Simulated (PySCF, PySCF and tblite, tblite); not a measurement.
# C4H6F4: conformers and averaged spectra, part 2 of 4

PySCF and tblite. Atoms count from 0.

## 7. Shieldings, conformer 4: PBE0/pcSseg-1

The job: settings as JSON, then the geometry in Å.

```
{"job": {"xc": "PBE0", "basis": "pcSseg-1", "kind": "nmr", "pop": false}, "charge": 0, "multiplicity": 1}
F      2.969592    -0.323938     0.354712
C      1.906996    -0.034984    -0.459991
C      0.607340    -0.153851     0.327062
C     -0.594864     0.164887    -0.558971
C     -1.889013     0.050390     0.222448
F     -2.083492    -1.180851     0.714936
F     -2.957312     0.329859    -0.540461
F     -1.934381     0.891674     1.264838
H      1.942591    -0.747510    -1.290941
H      2.062186     0.982992    -0.833010
H      0.640600     0.535426     1.173461
H      0.522434    -1.168903     0.720885
H     -0.657073    -0.529517    -1.399159
H     -0.536285     1.183853    -0.946597
```

The program printed:

```text
coarse grid: 12408 points
cycle   1  E = -554.5917120371  dE =  1.065e+00  |g| = 9.508e-01  |ddm| = 3.136e+00
cycle   2  E = -554.4578349760  dE =  1.339e-01  |g| = 1.378e+00  |ddm| = 1.238e+00
cycle   3  E = -554.7409529490  dE = -2.831e-01  |g| = 6.424e-02  |ddm| = 7.454e-01
cycle   4  E = -554.7415302516  dE = -5.773e-04  |g| = 3.753e-02  |ddm| = 6.750e-02
cycle   5  E = -554.7418460017  dE = -3.158e-04  |g| = 4.304e-03  |ddm| = 3.005e-02
cycle   6  E = -554.7418497131  dE = -3.711e-06  |g| = 1.234e-03  |ddm| = 3.590e-03
final grid: 123480 points
cycle   7  E = -554.8153684825  dE = -5.126e-05  |g| = 8.522e-03  |ddm| = 2.330e-02
cycle   8  E = -554.8153576090  dE =  1.087e-05  |g| = 1.187e-02  |ddm| = 1.333e-02
cycle   9  E = -554.8153835528  dE = -2.594e-05  |g| = 8.521e-04  |ddm| = 7.519e-03
cycle  10  E = -554.8153836785  dE = -1.257e-07  |g| = 2.192e-04  |ddm| = 8.093e-04
cycle  11  E = -554.8153836861  dE = -7.594e-09  |g| = 5.717e-05  |ddm| = 1.645e-04
cycle  12  E = -554.8153836866  dE = -5.364e-10  |g| = 1.313e-05  |ddm| = 4.419e-05
converged SCF energy = -554.8153836866

GIAO shielding tensors (ppm)
atom      isotropic    diamagn.    paramagn.     s11        s22        s33       span
  0 F      416.236     468.909     -52.673    384.268    403.302    461.138     76.870
  1 C      100.913     241.750    -140.837     60.691     82.943    159.107     98.416
  2 C      158.866     249.145     -90.278    139.921    164.246    172.433     32.512
  3 C      153.637     252.206     -98.569    138.893    149.569    172.449     33.555
  4 C       51.325     241.987    -190.662     47.189     49.757     57.028      9.839
  5 F      260.309     474.129    -213.820    170.980    266.477    343.470    172.490
  6 F      250.832     470.408    -219.576    160.460    249.444    342.592    182.132
  7 F      260.302     474.249    -213.947    170.968    266.478    343.459    172.491
  8 H       27.015      28.506      -1.491     22.392     28.850     29.803      7.412
  9 H       27.016      28.535      -1.519     22.392     28.851     29.804      7.412
 10 H       29.555      31.116      -1.561     24.796     30.277     33.593      8.797
 11 H       29.555      31.069      -1.513     24.802     30.261     33.603      8.800
 12 H       29.910      30.906      -0.996     25.621     29.705     34.404      8.783
 13 H       29.914      30.971      -1.057     25.619     29.718     34.404      8.785
```

Run time: 27 s. Hardware: 1 thread of Arm Neoverse N1, shared host; peak memory 0.82 GiB.

This run: HOMO -9.71 eV, LUMO 1.17 eV; dipole 2.12 D.

## 8. Couplings, conformer 1: B3LYP/pcJ-1+6-31G*

The job: settings as JSON, then the geometry in Å.

```
{"job": {"xc": "B3LYP", "basis": {"default": "6-31G*", "H": "pcJ-1", "F": "pcJ-1"}, "nuclei": ["H", "F", "P", "Si", "B"], "kind": "j"}, "charge": 0, "multiplicity": 1}
F     -2.220148    -1.128889    -0.562546
C     -1.952688     0.062300     0.065509
C     -0.534110     0.515097    -0.248686
C      0.492447    -0.490752     0.275223
C      1.902652    -0.033654    -0.032666
F      2.190579     1.146823     0.540955
F      2.120752     0.121960    -1.346262
F      2.823038    -0.904012     0.408238
H     -2.095481    -0.110428     1.137087
H     -2.688503     0.784051    -0.300737
H     -0.371587     1.491713     0.209255
H     -0.423047     0.614348    -1.330309
H      0.343072    -1.464441    -0.195488
H      0.412345    -0.604590     1.358261
```

The program printed:

```text
coarse grid: 12408 points
cycle   1  E = -555.2662618441  dE =  1.005e+00  |g| = 1.011e+00  |ddm| = 3.049e+00
cycle   2  E = -555.0812950848  dE =  1.850e-01  |g| = 1.543e+00  |ddm| = 1.309e+00
cycle   3  E = -555.4296700974  dE = -3.484e-01  |g| = 7.452e-02  |ddm| = 7.980e-01
cycle   4  E = -555.4304767924  dE = -8.067e-04  |g| = 4.473e-02  |ddm| = 9.102e-02
cycle   5  E = -555.4309426288  dE = -4.658e-04  |g| = 5.484e-03  |ddm| = 3.917e-02
cycle   6  E = -555.4309485522  dE = -5.923e-06  |g| = 1.476e-03  |ddm| = 4.916e-03
final grid: 123480 points
cycle   7  E = -555.4381313080  dE = -1.676e-04  |g| = 9.702e-03  |ddm| = 2.007e-02
cycle   8  E = -555.4381139606  dE =  1.735e-05  |g| = 1.428e-02  |ddm| = 1.425e-02
cycle   9  E = -555.4381473406  dE = -3.338e-05  |g| = 7.544e-04  |ddm| = 8.385e-03
cycle  10  E = -555.4381474126  dE = -7.204e-08  |g| = 3.991e-04  |ddm| = 7.994e-04
cycle  11  E = -555.4381474433  dE = -3.069e-08  |g| = 5.183e-05  |ddm| = 3.048e-04
cycle  12  E = -555.4381474436  dE = -3.242e-10  |g| = 2.375e-05  |ddm| = 3.913e-05
converged SCF energy = -555.4381474436

Indirect spin-spin couplings (Hz)
  i      j    bonds     total        FC       PSO       DSO        SD
  0 F    5 F    5      1.561     2.960    -1.062    -0.749     0.413
  0 F    6 F    5     -0.594    -0.014    -0.246    -0.261    -0.073
  0 F    7 F    5      0.808     0.218     1.100    -0.522     0.011
  0 F    8 H    2     54.034    48.531    10.088    -1.146    -3.439
  0 F    9 H    2     52.624    47.378     9.927    -1.232    -3.448
  0 F   10 H    3     40.054    42.007     0.122    -1.919    -0.156
  0 F   11 H    3     11.266     9.593     2.015     0.039    -0.381
  0 F   12 H    4      0.710     0.525    -0.962     1.298    -0.151
  0 F   13 H    4      0.196    -0.303     1.100    -0.281    -0.321
  5 F    6 F    2     65.104    42.863   -28.694    -0.279    51.214
  5 F    7 F    2     74.158    43.154   -21.027    -0.338    52.370
  5 F    8 H    5     -0.215    -0.019     0.171    -0.314    -0.054
  5 F    9 H    5     -0.319    -0.158     0.467    -0.617    -0.011
  5 F   10 H    4      1.073     1.081    -1.260     1.480    -0.228
  5 F   12 H    3     24.524    25.919     0.598    -2.002     0.009
  5 F   13 H    3      1.281     0.909     0.569     0.192    -0.388
  6 F    7 F    2     73.167    41.992   -20.688    -0.345    52.208
  6 F    8 H    5      1.271     1.506     0.727    -0.920    -0.042
  6 F   11 H    4      1.324     1.373    -1.366     1.562    -0.244
  6 F   12 H    3      0.656     0.277     0.534     0.191    -0.347
  6 F   13 H    3     22.502    23.917     0.580    -2.034     0.038
  7 F    8 H    5      0.250     0.252     0.589    -0.594     0.002
  7 F    9 H    5      3.017     3.126     0.886    -1.066     0.071
  7 F   10 H    4     -1.905    -1.247     0.689    -1.276    -0.070
  7 F   11 H    4     -1.859    -1.215     0.661    -1.237    -0.069
  7 F   12 H    3      1.074     1.178     0.106     0.246    -0.456
  7 F   13 H    3      0.885     0.992     0.145     0.215    -0.467
  8 H    9 H    2     -9.638    -8.962     1.565    -2.241         -
  8 H   10 H    3      1.305     1.396     0.155    -0.247         -
  8 H   11 H    3     12.481    13.443     1.705    -2.668         -
  8 H   12 H    4     -0.374    -0.245     0.107    -0.236         -
  8 H   13 H    4      0.195    -0.273    -1.291     1.760         -
  9 H   10 H    3      2.138     2.184     0.029    -0.075         -
  9 H   11 H    3      4.070     4.158     0.050    -0.139         -
  9 H   12 H    4     -1.074    -0.571     1.099    -1.603         -
  9 H   13 H    4     -0.645    -0.175     0.896    -1.365         -
 10 H   11 H    2    -14.628   -14.335     1.369    -1.662         -
 10 H   12 H    3     13.984    14.845     1.604    -2.464         -
 10 H   13 H    3      3.540     3.557    -0.055     0.038         -
 11 H   12 H    3      4.139     4.120    -0.203     0.223         -
 11 H   13 H    3     13.086    13.941     1.605    -2.460         -
 12 H   13 H    2    -14.614   -14.355     1.230    -1.488         -
```

Run time: 83 s. Hardware: 1 thread of Arm Neoverse N1, shared host; peak memory 0.94 GiB.

Key values: HOMO -9.40 eV, LUMO 1.17 eV; dipole 2.36 D.

## 9. Couplings, conformer 2: B3LYP/pcJ-1+6-31G*

The job: settings as JSON, then the geometry in Å.

```
{"job": {"xc": "B3LYP", "basis": {"default": "6-31G*", "H": "pcJ-1", "F": "pcJ-1"}, "nuclei": ["H", "F", "P", "Si", "B"], "kind": "j"}, "charge": 0, "multiplicity": 1}
F      1.693068    -0.766423     1.591602
C      1.615353     0.114223     0.538498
C      0.705352    -0.460110    -0.541105
C     -0.743195    -0.618622    -0.066919
C     -1.530631     0.674258    -0.146734
F     -1.063744     1.640476     0.658132
F     -2.816445     0.490797     0.189759
F     -1.532333     1.190946    -1.387185
H      2.634227     0.245015     0.161673
H      1.242923     1.057935     0.944947
H      1.086147    -1.444475    -0.817663
H      0.748064     0.184364    -1.419844
H     -0.767929    -0.969822     0.966601
H     -1.271534    -1.339034    -0.693928
```

The program printed:

```text
coarse grid: 12408 points
cycle   1  E = -555.2662801910  dE =  9.998e-01  |g| = 1.012e+00  |ddm| = 3.042e+00
cycle   2  E = -555.0780661341  dE =  1.882e-01  |g| = 1.549e+00  |ddm| = 1.296e+00
cycle   3  E = -555.4295713220  dE = -3.515e-01  |g| = 7.609e-02  |ddm| = 7.905e-01
cycle   4  E = -555.4304381320  dE = -8.668e-04  |g| = 4.519e-02  |ddm| = 9.248e-02
cycle   5  E = -555.4309159297  dE = -4.778e-04  |g| = 5.918e-03  |ddm| = 3.972e-02
cycle   6  E = -555.4309222993  dE = -6.370e-06  |g| = 2.170e-03  |ddm| = 5.288e-03
final grid: 123480 points
cycle   7  E = -555.4371224003  dE = -1.686e-04  |g| = 9.380e-03  |ddm| = 2.099e-02
cycle   8  E = -555.4371054028  dE =  1.700e-05  |g| = 1.399e-02  |ddm| = 1.367e-02
cycle   9  E = -555.4371372270  dE = -3.182e-05  |g| = 7.157e-04  |ddm| = 8.149e-03
cycle  10  E = -555.4371372895  dE = -6.249e-08  |g| = 3.959e-04  |ddm| = 7.773e-04
cycle  11  E = -555.4371373214  dE = -3.187e-08  |g| = 5.254e-05  |ddm| = 3.086e-04
cycle  12  E = -555.4371373218  dE = -3.666e-10  |g| = 2.236e-05  |ddm| = 4.169e-05
converged SCF energy = -555.4371373218

Indirect spin-spin couplings (Hz)
  i      j    bonds     total        FC       PSO       DSO        SD
  0 F    5 F    5      1.064     1.246     0.233    -0.001    -0.413
  0 F    7 F    5      2.892     2.980     1.278    -0.857    -0.509
  0 F    8 H    2     52.790    47.321    10.057    -1.158    -3.429
  0 F    9 H    2     53.649    48.396     9.653    -0.905    -3.495
  0 F   10 H    3     14.411    12.774     2.033     0.052    -0.447
  0 F   11 H    3     38.760    40.569     0.230    -1.871    -0.168
  0 F   12 H    4      1.110     0.547    -0.681     1.476    -0.233
  0 F   13 H    4      0.683     1.102     0.573    -0.839    -0.154
  5 F    6 F    2     78.008    44.642   -18.886    -0.273    52.526
  5 F    7 F    2     64.970    44.271   -30.070    -0.203    50.971
  5 F    8 H    5      1.337     1.516     0.337    -0.551     0.037
  5 F    9 H    5      4.726     4.865    -3.052     2.508     0.405
  5 F   10 H    4     -0.194     0.200     1.083    -1.351    -0.126
  5 F   11 H    4      0.300    -0.037     0.410     0.128    -0.201
  5 F   12 H    3      1.533     1.213     0.373     0.302    -0.355
  5 F   13 H    3     27.331    28.805     0.523    -2.024     0.026
  6 F    7 F    2     75.146    43.304   -19.958    -0.317    52.117
  6 F    8 H    5      1.800     2.115     0.931    -1.256     0.009
  6 F    9 H    5      0.679     0.917     0.609    -0.800    -0.047
  6 F   10 H    4      3.910     3.816     1.196    -1.239     0.137
  6 F   11 H    4     -2.319    -1.430     0.456    -1.283    -0.061
  6 F   12 H    3      0.248     0.393     0.068     0.203    -0.416
  6 F   13 H    3      2.676     2.846     0.084     0.333    -0.588
  7 F    8 H    5     -0.194    -0.114     0.583    -0.612    -0.052
  7 F    9 H    5      0.369    -0.052     0.621    -0.039    -0.161
  7 F   10 H    4     -0.568    -0.016     0.411    -0.821    -0.141
  7 F   11 H    4      1.396     1.327    -1.387     1.760    -0.304
  7 F   12 H    3     23.629    25.001     0.595    -1.980     0.013
  7 F   13 H    3      1.017     0.531     0.719     0.107    -0.340
  8 H    9 H    2    -10.090    -9.482     1.364    -1.972         -
  8 H   10 H    3      4.032     4.143     0.143    -0.253         -
  8 H   11 H    3      2.252     2.256    -0.081     0.077         -
  8 H   12 H    4     -0.762    -0.240     1.111    -1.633         -
  8 H   13 H    4      0.733     1.206     1.132    -1.606         -
  9 H   10 H    3     12.880    13.834     1.679    -2.633         -
  9 H   11 H    3      0.966     1.073     0.042    -0.149         -
  9 H   12 H    4     -0.208    -0.282    -0.502     0.577         -
  9 H   13 H    4     -0.955    -0.444     1.076    -1.588         -
 10 H   11 H    2    -15.886   -15.556     1.508    -1.838         -
 10 H   12 H    3      0.974     1.189     0.301    -0.516         -
 10 H   13 H    3      7.839     7.678    -0.423     0.584         -
 11 H   12 H    3     12.620    13.447     1.554    -2.382         -
 11 H   13 H    3      0.894     1.113     0.307    -0.525         -
 12 H   13 H    2    -15.787   -15.512     1.269    -1.544         -
```

Wall time 82 s (1 thread of Arm Neoverse N1, shared host); peak memory 0.91 GiB.

In short: HOMO -9.27 eV, LUMO 1.18 eV; dipole 2.00 D.

## 10. Couplings, conformer 3: B3LYP/pcJ-1+6-31G*

The job: settings as JSON, then the geometry in Å.

```
{"job": {"xc": "B3LYP", "basis": {"default": "6-31G*", "H": "pcJ-1", "F": "pcJ-1"}, "nuclei": ["H", "F", "P", "Si", "B"], "kind": "j"}, "charge": 0, "multiplicity": 1}
F      2.841636     0.192995     0.341049
C      1.594563    -0.320218     0.087240
C      0.539837     0.699832     0.508375
C     -0.872964     0.119626     0.548224
C     -1.379367    -0.298052    -0.819969
F     -2.691407    -0.580074    -0.792442
F     -0.770843    -1.398461    -1.291177
F     -1.212959     0.654493    -1.747120
H      1.512018    -1.246479     0.666080
H      1.559323    -0.543893    -0.982597
H      0.573117     1.554744    -0.169728
H      0.795554     1.054213     1.508780
H     -1.569685     0.870077     0.926693
H     -0.919502    -0.759276     1.194425
```

The program printed:

```text
coarse grid: 12408 points
cycle   1  E = -555.2649160813  dE =  1.006e+00  |g| = 1.013e+00  |ddm| = 3.048e+00
cycle   2  E = -555.0746710816  dE =  1.902e-01  |g| = 1.556e+00  |ddm| = 1.338e+00
cycle   3  E = -555.4287450104  dE = -3.541e-01  |g| = 8.032e-02  |ddm| = 8.180e-01
cycle   4  E = -555.4297491201  dE = -1.004e-03  |g| = 4.627e-02  |ddm| = 9.680e-02
cycle   5  E = -555.4302517108  dE = -5.026e-04  |g| = 6.042e-03  |ddm| = 4.114e-02
cycle   6  E = -555.4302578276  dE = -6.117e-06  |g| = 2.825e-03  |ddm| = 5.758e-03
final grid: 123480 points
cycle   7  E = -555.4356150492  dE = -1.680e-04  |g| = 1.041e-02  |ddm| = 2.391e-02
cycle   8  E = -555.4355935643  dE =  2.148e-05  |g| = 1.561e-02  |ddm| = 1.558e-02
cycle   9  E = -555.4356329569  dE = -3.939e-05  |g| = 7.593e-04  |ddm| = 9.465e-03
cycle  10  E = -555.4356330347  dE = -7.775e-08  |g| = 3.882e-04  |ddm| = 8.544e-04
cycle  11  E = -555.4356330669  dE = -3.223e-08  |g| = 5.640e-05  |ddm| = 3.162e-04
cycle  12  E = -555.4356330674  dE = -5.089e-10  |g| = 2.081e-05  |ddm| = 4.828e-05
converged SCF energy = -555.4356330674

Indirect spin-spin couplings (Hz)
  i      j    bonds     total        FC       PSO       DSO        SD
  0 F    5 F    5      2.489     3.851    -0.383    -0.994     0.014
  0 F    6 F    5      0.617     2.605    -2.401    -0.490     0.903
  0 F    7 F    5      0.183    -0.270     1.262    -0.478    -0.331
  0 F    8 H    2     51.740    46.068    10.253    -1.096    -3.485
  0 F    9 H    2     53.029    47.707     9.841    -1.005    -3.514
  0 F   10 H    3      1.832     0.654     1.683    -0.205    -0.301
  0 F   11 H    3     17.287    16.359     1.325     0.188    -0.585
  0 F   12 H    4      2.117     2.363     0.792    -1.141     0.103
  0 F   13 H    4     -1.443    -1.308     0.691    -0.800    -0.025
  5 F    6 F    2     77.749    47.029   -21.020    -0.275    52.015
  5 F    7 F    2     75.048    43.091   -20.037    -0.318    52.311
  5 F    9 H    5     -0.427     0.033     0.547    -1.033     0.026
  5 F   10 H    4     -1.832    -1.212     0.619    -1.137    -0.103
  5 F   11 H    4      3.540     3.461     1.150    -1.240     0.168
  5 F   12 H    3      4.579     4.953    -0.134     0.453    -0.693
  5 F   13 H    3     -1.111    -1.055     0.319    -0.011    -0.363
  6 F    7 F    2     63.027    40.698   -28.318    -0.208    50.855
  6 F    9 H    5      7.391     7.508    -2.382     2.066     0.199
  6 F   10 H    4      0.204     0.105     0.835    -0.533    -0.203
  6 F   11 H    4     -0.557    -0.152     0.967    -1.250    -0.122
  6 F   12 H    3     29.632    31.107     0.527    -2.009     0.007
  6 F   13 H    3      3.862     3.848     0.136     0.437    -0.558
  7 F    8 H    5      0.254     0.203     1.038    -0.847    -0.141
  7 F    9 H    5      0.650     0.091    -0.241     0.925    -0.125
  7 F   10 H    4      1.521     1.650    -1.561     1.652    -0.220
  7 F   12 H    3     -1.069    -1.646     0.895    -0.114    -0.204
  7 F   13 H    3     20.826    22.181     0.628    -2.030     0.048
  8 H    9 H    2     -9.324    -8.763     1.181    -1.742         -
  8 H   10 H    3     12.170    13.109     1.627    -2.566         -
  8 H   11 H    3      2.834     3.001     0.244    -0.411         -
  8 H   12 H    4     -0.842    -0.427     0.846    -1.261         -
  8 H   13 H    4      0.251    -0.276    -1.432     1.960         -
  9 H   10 H    3      6.899     6.852    -0.340     0.386         -
  9 H   11 H    3     11.735    12.666     1.662    -2.594         -
  9 H   12 H    4     -1.090    -0.605     1.031    -1.517         -
  9 H   13 H    4     -0.419    -0.189     0.319    -0.549         -
 10 H   11 H    2    -14.248   -13.948     1.442    -1.742         -
 10 H   12 H    3      3.122     3.155    -0.064     0.030         -
 10 H   13 H    3     13.810    14.663     1.621    -2.474         -
 11 H   12 H    3      5.578     5.560    -0.134     0.152         -
 11 H   13 H    3      3.338     3.393     0.053    -0.107         -
 12 H   13 H    2    -15.424   -15.120     1.380    -1.684         -
```

Wall time 82 s (1 thread of Arm Neoverse N1, shared host); peak memory 0.91 GiB.

This run: HOMO -9.24 eV, LUMO 1.03 eV; dipole 1.95 D.

(Part 2 of 4 ends here.)
